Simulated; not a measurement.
# InCu: one candidate of a structure search

Where does this trial cell of InCu go when cell and atoms are let free?

Program: an electronic-structure code. Level of theory: DFT PBE, scalar-relativistic, plane waves, PAW. These are calculated values, not measurements.

## Step 1: Starting point

The structure is tetragonal, space group P4/mmm (No. 123). Conventional cell: a = 4.188 Å, b = 4.188 Å, c = 6.662 Å, α = 90.00°, β = 90.00°, γ = 90.00°. In (site symmetry 4mm) is surrounded by 8 Cu at 2.77 to 3.33 Å and 6 In at 3.05 to 3.61 Å. Around In (site symmetry 4/mmm) lie 4 Cu at 2.09 Å. Around Cu (site symmetry mmm) lie 2 In at 2.09 Å. Around Cu (site symmetry 4/mmm) lie 10 In at 3.33 Å.

As a file:

```cif
data_structure
_symmetry_space_group_name_H-M 'P4/mmm'
_symmetry_Int_Tables_number 123
_cell_length_a 4.1883
_cell_length_b 4.1883
_cell_length_c 6.6616
_cell_angle_alpha 90.000
_cell_angle_beta 90.000
_cell_angle_gamma 90.000
_cell_volume 116.86
loop_
_atom_site_label
_atom_site_type_symbol
_atom_site_symmetry_multiplicity
_atom_site_Wyckoff_symbol
_atom_site_fract_x
_atom_site_fract_y
_atom_site_fract_z
_atom_site_occupancy
In1 In 2 g 0.00000 0.00000 0.27116 1
In2 In 1 c 0.50000 0.50000 0.00000 1
Cu1 Cu 2 f 0.50000 0.00000 0.00000 1
Cu2 Cu 1 d 0.50000 0.50000 0.50000 1
```

A structure generator made this guess: random cell by space group and Wyckoff sites (P4/mmm, No. 123). The dimensions are guesses.

## Step 2: Probe: one point on a coarse mesh

input.yaml

```yaml
crystal:
  lattice:
    - [4.18828759, 0.0, 0.0]
    - [0.0, 4.18828759, 0.0]
    - [0.0, 0.0, 6.6616375]
  atoms:
    - { symbol: In, position: [0.0, 0.0, 0.2711633] }
    - { symbol: In, position: [0.0, 0.0, 0.7288367] }
    - { symbol: In, position: [0.5, 0.5, 0.0] }
    - { symbol: Cu, position: [0.5, 0.0, 0.0] }
    - { symbol: Cu, position: [0.0, 0.5, 0.0] }
    - { symbol: Cu, position: [0.5, 0.5, 0.5] }
basis:
  ecutwfc: 420
kpoints:
  mp_grid: { grid: [4, 4, 4] }
hamiltonian:
  xc: pbe
scf:
  occupations: { method: gaussian, width: 0.1 }
  lower_state_search: "off"
output:
  forces: true
  stress: true
  eigenvalues: true
```

Launch:

```sh
$ dft run input.yaml --threads 1 --pin off --max-ram 2560MiB --backend cpu --events-out ev --progress --plain --runs-dir out
```

Output, shortened:

```text
Warning: RAYON_NUM_THREADS=1 ignored (pool sized by the plan → 1); use --threads N
[...]
Pseudopotentials: kind: paw
Pseudopotential: In, paw, valence charge 13, recommended cutoff 420 eV (normal), In.paw
Pseudopotential: Cu, paw, valence charge 19, recommended cutoff 420 eV (normal), Cu.paw
Functional definition: PBE
[...]
Crystal: 6 atoms, lattice volume = 116.857 Å³
Basis set: ecut = 420 eV, 2247 PW (Γ), exchange–correlation on 60×60×90 points (8 copies of the dense FFT grid, shifted against one another)
Bands: 58, of which v1, the nominal top of the filled ones, is band 48 counted from 1 (47 counted from 0)
Symmetry: 16 space group operations
Space group: P4/mmm (ITA 123), of the structure as read, at distance tolerance 4.9e-5 Å
[...]
SCF converged after 9 iterations
Free energy (F): -36662.269447 eV
[...]
E sigma→0 (E₀):  -36662.264006 eV
Entropy (-TS):   -0.010882 eV (-1.814 meV/atom)
Fermi energy:    11.810984 eV
[...]
--- Forces (eV/Å), atoms counted from 1 ---
  atom   1  In     0.00000000     0.00000000     0.87973424
  atom   2  In     0.00000000     0.00000000    -0.87973424
  atom   3  In     0.00000000     0.00000000     0.00000000
  atom   4  Cu     0.00000000    -0.00000000     0.00000000
  atom   5  Cu     0.00000000    -0.00000000     0.00000000
  atom   6  Cu     0.00000000     0.00000000     0.00000000
[...]
--- Stress (GPa, compression-positive) ---
       36.833192       0.000000       0.000000
        0.000000      36.833192       0.000000
        0.000000       0.000000      -2.214804
  P = ⅓ Tr σ = 23.8172 GPa (238.172 kbar)
--- Band table (eV; the first three rows and the last of 18) ---
[...]
```

Run time: 7.7 s. Hardware: 1 thread of Arm Neoverse V2, shared host; peak memory 0.41 GiB.

Read-out: pressure 23.8 GPa, largest force 0.88 eV/Å, gap on this mesh none (metal). A cheap, loose relaxation comes first.

(Continued in part 2 of 3.)
